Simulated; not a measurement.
# Ga3Ir: a trial structure relaxed, part 3 of 3

Where does this trial cell of Ga3Ir go when cell and atoms are let free?

DFT PBE, scalar-relativistic, plane waves, PAW. Earlier steps stand in the parts before.

### 6 Changed: basis.precision f64, eigensolver.kind davidson

The input, input.yaml:

```yaml
crystal:
  lattice:
    - [7.119586505, 0.0, 0.0]
    - [0.0, 7.119586505, 0.0]
    - [0.0, 0.0, 7.119586505]
  atoms:
    - { symbol: Ga, position: [0.8326248584, 0.5, 0.5] }
    - { symbol: Ga, position: [0.1673751416, 0.5, 0.5] }
    - { symbol: Ga, position: [0.5, 0.8326248584, 0.5] }
    - { symbol: Ga, position: [0.5, 0.1673751416, 0.5] }
    - { symbol: Ga, position: [0.5, 0.5, 0.8326248584] }
    - { symbol: Ga, position: [0.5, 0.5, 0.1673751416] }
    - { symbol: Ir, position: [0.5, 0.5, 0.5] }
    - { symbol: Ir, position: [0.0, 0.0, 0.0], spin: 2.5 }
basis:
  ecutwfc: 420
  precision: f64
kpoints:
  mp_grid: { grid: [6, 6, 6] }
hamiltonian:
  xc: pbe
scf:
  occupations: { method: gaussian, width: 0.1 }
  eigensolver: { kind: davidson }
output:
  forces: true
  eigenvalues: true
  stress: true
magnetization:
  spin_polarized: true
```

Run with:

```
$ dft run input.yaml --threads 1 --pin off --max-ram 2560MiB --backend cpu --events-out ev --progress --plain --runs-dir out
```

Log:

```text
Warning: RAYON_NUM_THREADS=1 ignored (pool sized by the plan → 1); use --threads N
Engine: dft, x86_64-unknown-linux-gnu
Pseudopotentials: kind: paw
Pseudopotential: Ga, paw, valence charge 13, recommended cutoff 420 eV (normal), Ga.paw
Pseudopotential: Ir, paw, valence charge 17, recommended cutoff 420 eV (normal), Ir.paw
Functional definition: PBE
  parameter kappa = 0.804
  parameter beta = 0.06672455060314922
  exchange = pbe_x(kappa = kappa, mu = beta*pi^2/3)
  correlation = pbe_c(beta = beta)
Crystal: 8 atoms, lattice volume = 360.881 Å³
Basis set: ecut = 420 eV, 7075 PW (Γ), exchange–correlation on 96×96×96 points (8 copies of the dense FFT grid, shifted against one another)
Bands: 69, of which v1, the nominal top of the filled ones, is band 56 counted from 1 (55 counted from 0)
Symmetry: 48 space group operations
Space group: Pm-3m (ITA 221), of the structure as read, at distance tolerance 7.1e-5 Å
Magnetic group: BNS 221.92 (UNI 1594), of the structure as read, at distance tolerance 7.1e-5 Å
k-points: 20 of 216
Non-local potential: Ga, projectors of the file, l = 0: 2, l = 1: 2, l = 2: 3, l = 3: 1
Non-local potential: Ir, projectors of the file, l = 0: 3, l = 1: 2, l = 2: 2, l = 3: 1
PAW form: soft (Blöchl's): semilocal exchange-correlation on the pseudo side does not see the compensation charge
PAW one-centre angular grid: Ga, 590 points (default); XC on 64 Gauss nodes
PAW one-centre angular grid: Ir, 590 points (default); XC on 64 Gauss nodes
Starting moments: Σ|m| = 2.5 μB on 1 of 8 sites
Initial wavefunctions: pseudopotential atomic-orbital guess
Functional: x = pbe(κ = 0.804, μ = 0.2195149727645171), c = pbe(β = 0.06672455060314922)
iter 1 solved again at ethr=1.47e-2 eV; its pass at ethr=1.00e-1 eV (dr2=1.65e1 eV) is discarded
SCF iter   1: F=—  HF=-46560.935095 eV  |F-HF|=—  |Δ(HF+E_count)|=         —  Δρ=2.32e-2 (↑1.74e-2 ↓2.32e-2)  dr2=1.63e1  dr2_m=1.25e-1  M=1.592 μB ∫|m|=2.056 μB  β_m=0.30  ethr=1.47e-2  ⟨swp⟩=7.4  Hψ=13088  notcnv=0
Mixer restart at iter 1: flushing history
preconditioner: auto → none  [metal: Δε(μ)=0.002 eV  Ē_g=12.834 eV  σ=0.100 eV  W_gap=0.01  n_scr=80 (ndim 8)  ℏωp=19.2 eV  f_vac=0.337  D(μ)=21.80/eV (n_scr^D=250)  sad-step TF]
SCF iter   2: F=—  HF=-46559.876499 eV  |F-HF|=—  |Δ(HF+E_count)|=    1.06e0  Δρ=1.57e-2 (↑1.16e-2 ↓1.57e-2)  dr2=6.97e0  dr2_m=7.27e-2  M=1.584 μB ∫|m|=2.144 μB  β_m=0.53  ethr=1.46e-2  ⟨swp⟩=3.1  Hψ=5575  notcnv=0  defer=6
SCF iter   3: F=—  HF=-46558.935089 eV  |F-HF|=—  |Δ(HF+E_count)|=   9.41e-1  Δρ=2.07e-2 (↑7.41e-3 ↓2.07e-2)  dr2=1.02e1  dr2_m=2.06e-1  M=2.428 μB ∫|m|=3.410 μB  β_m=0.41  ethr=6.22e-3  ⟨swp⟩=5.3  Hψ=6567  notcnv=0  defer=23
SCF iter   4: F=—  HF=-46559.267949 eV  |F-HF|=—  |Δ(HF+E_count)|=   3.33e-1  Δρ=1.47e-2 (↑7.55e-3 ↓1.47e-2)  dr2=4.98e0  dr2_m=1.14e-1  M=1.049 μB ∫|m|=2.050 μB  β_m=0.31  ethr=6.22e-3  ⟨swp⟩=5.1  Hψ=6425  notcnv=0  defer=32
SCF iter   5: F=—  HF=-46559.069321 eV  |F-HF|=—  |Δ(HF+E_count)|=   1.99e-1  Δρ=8.53e-3 (↑2.91e-3 ↓8.53e-3)  dr2=8.60e-1  dr2_m=5.31e-2  M=1.446 μB ∫|m|=2.401 μB  β_m=0.56  ethr=4.44e-3  ⟨swp⟩=2.6  Hψ=5553  notcnv=0  defer=15
SCF iter   6: F=—  HF=-46559.142853 eV  |F-HF|=—  |Δ(HF+E_count)|=   7.35e-2  Δρ=3.38e-3 (↑1.80e-3 ↓3.38e-3)  dr2=1.82e-1  dr2_m=1.15e-2  M=1.766 μB ∫|m|=2.907 μB  β_m=0.53  ethr=7.68e-4  ⟨swp⟩=5.4  Hψ=6206  notcnv=0  defer=43
SCF iter   7: F=—  HF=-46559.137919 eV  |F-HF|=—  |Δ(HF+E_count)|=   4.93e-3  Δρ=1.22e-3 (↑6.30e-4 ↓1.22e-3)  dr2=4.51e-2  dr2_m=5.13e-4  M=1.749 μB ∫|m|=2.894 μB  β_m=0.53  ethr=1.62e-4  ⟨swp⟩=3.7  Hψ=5637  notcnv=0  defer=13
SCF iter   8: F=—  HF=-46559.134699 eV  |F-HF|=—  |Δ(HF+E_count)|=   3.22e-3  Δρ=3.69e-4 (↑2.22e-4 ↓3.69e-4)  dr2=4.74e-3  dr2_m=4.35e-5  M=1.719 μB ∫|m|=2.860 μB  β_m=0.54  ethr=4.03e-5  ⟨swp⟩=3.5  Hψ=5221  notcnv=0  defer=8
iter 9 solved again at ethr=2.13e-7 eV; its pass at ethr=4.23e-6 eV (dr2=2.39e-4 eV) is discarded
SCF iter   9: F=—  HF=-46559.134491 eV  |F-HF|=—  |Δ(HF+E_count)|=   2.08e-4  Δρ=1.40e-4 (↑1.14e-4 ↓1.40e-4)  dr2=2.33e-4  dr2_m=2.74e-5  M=1.700 μB ∫|m|=2.848 μB  β_m=0.74  ethr=2.13e-7  ⟨swp⟩=4.1  Hψ=13316  notcnv=0  defer=4
SCF iter  10: F=—  HF=-46559.134630 eV  |F-HF|=—  |Δ(HF+E_count)|=   1.39e-4  Δρ=1.65e-4 (↑1.09e-4 ↓1.65e-4)  dr2=7.75e-4  dr2_m=1.27e-5  M=1.674 μB ∫|m|=2.853 μB  β_m=0.61  ethr=2.08e-7  ⟨swp⟩=4.1  Hψ=7042  notcnv=0  defer=3  recentre
SCF iter  11: F=—  HF=-46559.134514 eV  |F-HF|=—  |Δ(HF+E_count)|=   1.16e-4  Δρ=5.48e-5 (↑4.75e-5 ↓5.48e-5)  dr2=1.41e-5  dr2_m=5.57e-6  M=1.686 μB ∫|m|=2.856 μB  β_m=0.52  ethr=2.08e-7  ⟨swp⟩=4.0  Hψ=5988  notcnv=0  defer=2
SCF iter  12: F=—  HF=-46559.134511 eV  |F-HF|=—  |Δ(HF+E_count)|=   3.12e-6  Δρ=4.14e-5 (↑3.25e-5 ↓4.14e-5)  dr2=4.04e-6  dr2_m=2.49e-6  M=1.679 μB ∫|m|=2.863 μB  β_m=0.55  ethr=1.26e-8  ⟨swp⟩=4.0  Hψ=7838  notcnv=0  defer=1
SCF iter  13: F=—  HF=-46559.134519 eV  |F-HF|=—  |Δ(HF+E_count)|=   7.78e-6  Δρ=3.54e-5 (↑1.89e-5 ↓3.54e-5)  dr2=1.78e-5  dr2_m=9.99e-7  M=1.675 μB ∫|m|=2.867 μB  β_m=0.55  ethr=3.61e-9  ⟨swp⟩=4.0  Hψ=6245  notcnv=0  defer=2
SCF iter  14: F=—  HF=-46559.134520 eV  |F-HF|=—  |Δ(HF+E_count)|=   1.47e-6  Δρ=1.60e-5 (↑1.60e-5 ↓1.20e-5)  dr2=7.33e-7  dr2_m=5.87e-7  M=1.670 μB ∫|m|=2.870 μB  β_m=0.66  ethr=3.61e-9  ⟨swp⟩=4.3  Hψ=6193  notcnv=0  defer=4
SCF iter  15: F=—  HF=-46559.134524 eV  |F-HF|=—  |Δ(HF+E_count)|=   3.55e-6  Δρ=8.93e-6 (↑8.30e-6 ↓8.93e-6)  dr2=3.06e-7  dr2_m=2.15e-7  M=1.665 μB ∫|m|=2.875 μB  β_m=0.83  ethr=6.54e-10  ⟨swp⟩=4.3  Hψ=6632  notcnv=0  defer=3
SCF iter  16: F=—  HF=-46559.134526 eV  |F-HF|=—  |Δ(HF+E_count)|=   1.99e-6  Δρ=5.81e-6 (↑5.34e-6 ↓5.81e-6)  dr2=7.66e-7  dr2_m=1.74e-8  M=1.660 μB ∫|m|=2.881 μB  β_m=0.61  ethr=2.73e-10  ⟨swp⟩=4.7  Hψ=9022  notcnv=0
SCF iter  17: F=—  HF=-46559.134526 eV  |F-HF|=—  |Δ(HF+E_count)|=   3.90e-8  Δρ=1.51e-6 (↑1.51e-6 ↓1.33e-6)  dr2=6.88e-9  dr2_m=5.47e-9  M=1.659 μB ∫|m|=2.882 μB  β_m=0.78  ethr=2.73e-10  ⟨swp⟩=3.5  Hψ=7199  notcnv=0
SCF iter  18: F=-46559.134526 eV  HF=-46559.134526 eV  |F-HF|=1.72e-8  |Δ(HF+E_count)|=   3.08e-8  Δρ=8.47e-7 (↑3.19e-7 ↓8.47e-7)  dr2=1.88e-8  dr2_m=4.07e-10  M=1.658 μB ∫|m|=2.883 μB  ethr=6.14e-12  ⟨swp⟩=4.8  Hψ=8643  notcnv=0
SCF 1 converged in 18 iterations: F = -46559.134526 eV  dr2 = 1.88e-8
  Residual-converged pass: ⟨swp⟩=1.1  Hψ=2763  notcnv=0  max |occ|·‖R‖ = 5.8e-6 eV (tolerance 6.7e-6 eV)  dr2=1.88e-8  dr2_m=4.07e-10  dr2_onsite=3.47e-10  max |Δocc| = 3.6e-13
the search or the solves at the SCF's close seem to have found levels that the self-consistency loop had missed (the run counts 4). By its estimate they hold under 1e-12 electrons; where the run keeps them, the occupations were computed again with them
SCF converged after 18 iterations
Magnetization: 1.6579 μB (56.8290 up, 55.1710 down)
Absolute magnetization: 2.8822 μB (∫|ρ↑−ρ↓|, with the PAW one-centre terms)
Spin contamination: 0.4996 ħ² per cell (⟨S²⟩ above its minimum at these occupations)
Per-site moments (μB) at R_I (Å): [(-0.015105817974380762, 0.9768624744005227), (-0.015105817974380846, 0.9768624744005227), (-0.01510581797438037, 0.9768624744005227), (-0.01510581797438037, 0.9768624744005227), (-0.01510581797438075, 0.9768624744005227), (-0.015105817974380703, 0.9768624744005227), (-0.053461259736528384, 0.9768624744005227), (2.2563206587378226, 2.1340354184155292)]
Free energy (F): -46559.134526 eV
Harris-Foulkes:  -46559.134526 eV  (|F-HF|=1.72e-8)
Internal energy: -46559.092660 eV  (E = F + TS)
E sigma→0 (E₀):  -46559.113593 eV
Entropy (-TS):   -0.041866 eV (-5.233 meV/atom)
Fermi energy:    2.971884 eV
--- Per-component energies (eV) ---
  E_band       = -1706.312597
  E_kinetic    = 1923.640026
  E_local      = -24584.678972  (includes V_loc(G=0)·N_el)
  E_nonlocal   = 2684.014810
  E_hartree    = 11050.689271
  E_xc         = -939.035420
  E_vxc        = -930.274010  (∫ρ·V_xc dr)
  E_paw        = -30362.077539  (= ΣΔE_a)
  E_vpaw       = -2900.397266  (= ΣTr[D̂ρ^β])
  E_aug_tail   = -0.000598  (compensation charges beyond the density's cutoff)
  E_ewald      = -6331.644238
  E_smearing   = -0.041866  (= −TS)
  E_closure    = -0.000000  (closes the sum)
  Σ components = -46559.134526   (vs F -46559.134526, Δ=0.00e0)
--- Forces (eV/Å), atoms counted from 1 ---
  atom   1  Ga    -0.00431361    -0.00000000     0.00000000
  atom   2  Ga     0.00431361     0.00000000     0.00000000
  atom   3  Ga     0.00000000    -0.00431361    -0.00000000
  atom   4  Ga    -0.00000000     0.00431361    -0.00000000
  atom   5  Ga    -0.00000000    -0.00000000    -0.00431361
  atom   6  Ga    -0.00000000    -0.00000000     0.00431361
  atom   7  Ir     0.00000000     0.00000000    -0.00000000
  atom   8  Ir    -0.00000000     0.00000000     0.00000000
  max |Σ_I F_I| component: 4.63e-18 eV/Å
--- Stress (GPa, compression-positive) ---
       -0.013854      -0.000000       0.000000
        0.000000      -0.013854       0.000000
        0.000000       0.000000      -0.013854
  P = ⅓ Tr σ = -0.0139 GPa (-0.139 kbar)
--- Band table (eV; the first three rows and the last of 40) ---
  k-point 0 ↑: bands = ["-89.9491", "-88.2859", "-46.9071", "-46.9071", "-46.9071", "-45.3064", "-45.3064", "-45.3064", "-13.1877", "-13.1655", "-13.1655", "-12.9302", "-12.9302", "-12.9302", "-12.9198", "-12.9198", "-12.9198", "-12.9165", "-12.9165", "-12.9020", "-12.9020", "-12.9020", "-12.8845", "-12.8773", "-12.8599", "-12.8599", "-12.8599", "-12.8585", "-12.8585", "-12.7484", "-12.7484", "-12.7484", "-12.6475", "-12.6475", "-12.6475", "-12.5901", "-12.5901", "-12.5901", "-6.3246", "-4.4682", "-4.4682", "-2.1743", "-2.1743", "-2.1743", "-1.3904", "-1.2549", "-1.2549", "-0.9755", "-0.9755", "-0.9755", "1.2040", "1.2040", "1.6137", "1.8577", "1.8577", "1.8577", "3.2616", "3.2616", "3.2616", "3.3974", "3.3974", "3.3974", "5.0029", "5.0029", "5.0029", "6.9601", "6.9601", "6.9601", "7.1965"]
  k-point 1 ↑: bands = ["-89.9491", "-88.2860", "-46.9071", "-46.9071", "-46.9071", "-45.3064", "-45.3064", "-45.3064", "-13.1836", "-13.1655", "-13.1536", "-12.9325", "-12.9325", "-12.9300", "-12.9241", "-12.9223", "-12.9223", "-12.9165", "-12.9110", "-12.9030", "-12.9005", "-12.9005", "-12.8820", "-12.8787", "-12.8623", "-12.8623", "-12.8600", "-12.8598", "-12.8585", "-12.7484", "-12.7379", "-12.7379", "-12.6522", "-12.6522", "-12.6475", "-12.6065", "-12.5900", "-12.5900", "-6.2849", "-4.4875", "-4.4675", "-2.7396", "-2.1645", "-2.1645", "-1.3257", "-1.2545", "-1.0004", "-1.0004", "-0.9752", "-0.5454", "1.2001", "1.2067", "1.5639", "1.8532", "1.8532", "1.8579", "3.2662", "3.2662", "3.3621", "3.3826", "3.3983", "3.3983", "5.0077", "5.1648", "5.1648", "6.1805", "6.9134", "6.9313", "6.9313"]
  k-point 2 ↑: bands = ["-89.9491", "-88.2860", "-46.9071", "-46.9071", "-46.9071", "-45.3064", "-45.3064", "-45.3064", "-13.1810", "-13.1655", "-13.1211", "-12.9389", "-12.9389", "-12.9293", "-12.9277", "-12.9243", "-12.9243", "-12.9166", "-12.9048", "-12.9045", "-12.8986", "-12.8986", "-12.8818", "-12.8764", "-12.8659", "-12.8659", "-12.8640", "-12.8595", "-12.8585", "-12.7482", "-12.7138", "-12.7138", "-12.6660", "-12.6660", "-12.6475", "-12.6425", "-12.5899", "-12.5899", "-6.1951", "-4.5446", "-4.4662", "-3.2864", "-2.1437", "-2.1437", "-1.3193", "-1.2536", "-1.0506", "-1.0506", "-0.9747", "0.5207", "1.1922", "1.2116", "1.5304", "1.8445", "1.8445", "1.8585", "3.2667", "3.2667", "3.2964", "3.4102", "3.4102", "3.6438", "5.0176", "5.1137", "5.5911", "5.5911", "5.9070", "6.8511", "6.8511"]
  k-point 19 ↓: bands = ["-89.9819", "-87.3338", "-46.9475", "-46.9475", "-46.9475", "-44.0831", "-44.0831", "-44.0831", "-13.1040", "-13.1040", "-13.1040", "-12.9840", "-12.9840", "-12.9840", "-12.9274", "-12.9151", "-12.9151", "-12.9151", "-12.9009", "-12.9009", "-12.8927", "-12.8927", "-12.8893", "-12.8893", "-12.8893", "-12.8749", "-12.8749", "-12.8749", "-12.8536", "-12.7040", "-12.7040", "-12.7040", "-12.6796", "-12.6796", "-12.6796", "-12.6795", "-12.6607", "-12.6607", "-5.5790", "-4.6385", "-4.6385", "-4.6385", "-3.0757", "-3.0757", "-1.2349", "-1.2349", "-1.2349", "1.4414", "1.4414", "1.4414", "2.3524", "2.5062", "2.5062", "2.5062", "2.6703", "2.6703", "2.6703", "3.3023", "3.3023", "3.3984", "3.3984", "4.5905", "4.5905", "4.5905", "4.8747", "6.0158", "6.0158", "6.0158", "6.4454"]
```

Run time: 2.8 min. Hardware: 1 thread of AMD EPYC 7R43 (Zen 3), shared host; peak memory 1 GiB.

| run | ending | energy change | pressure (GPa) | gap (eV) | abs. moment (μB) | force (eV/Å) | cycles | time |
| --- | --- | --- | --- | --- | --- | --- | --- | --- |
| step 5 | converged | 0 | 0.0 | 0.00 | 2.88 | 0.00 | - | 5.7 min |
| variant | converged | 0.0 meV/atom | 0.0 | 0.00 | 2.88 | 0.00 | 18 | 2.8 min |

The changed arithmetic precision and solver doesn't alter the result here (within 0.5 meV/atom).

### 7 What came out

What follows sums up all 3 parts. Changes of volume or cell count from the first structure of part 1.

| quantity | value |
| --- | --- |
| symmetry at the end (tolerance 0.05 Å) | space group Pm-3m (No. 221) |
| conventional cell | a = 7.120 Å, b = 7.120 Å, c = 7.120 Å, α = 90.00°, β = 90.00°, γ = 90.00° |
| volume | 45.11 Å³/atom |
| energy over the elements | +1.20 eV/atom |
| gap on the mesh | none (metal) |
| total moment | 1.66 μB/cell |

**Reading.** The space group Pm-3m (No. 221) is kept, and the volume per atom grows by 112.1 % from the first guess. With a positive formation energy it can't be a ground state. No finished test with a distortion of lower symmetry is shown, so the end may be a saddle point. The runs treat Ir without spin-orbit coupling. Where forces pass 15 eV/Å atoms stand far too close, the PAW spheres overlap strongly and those numbers are rough. Other magnetic orders were not searched.
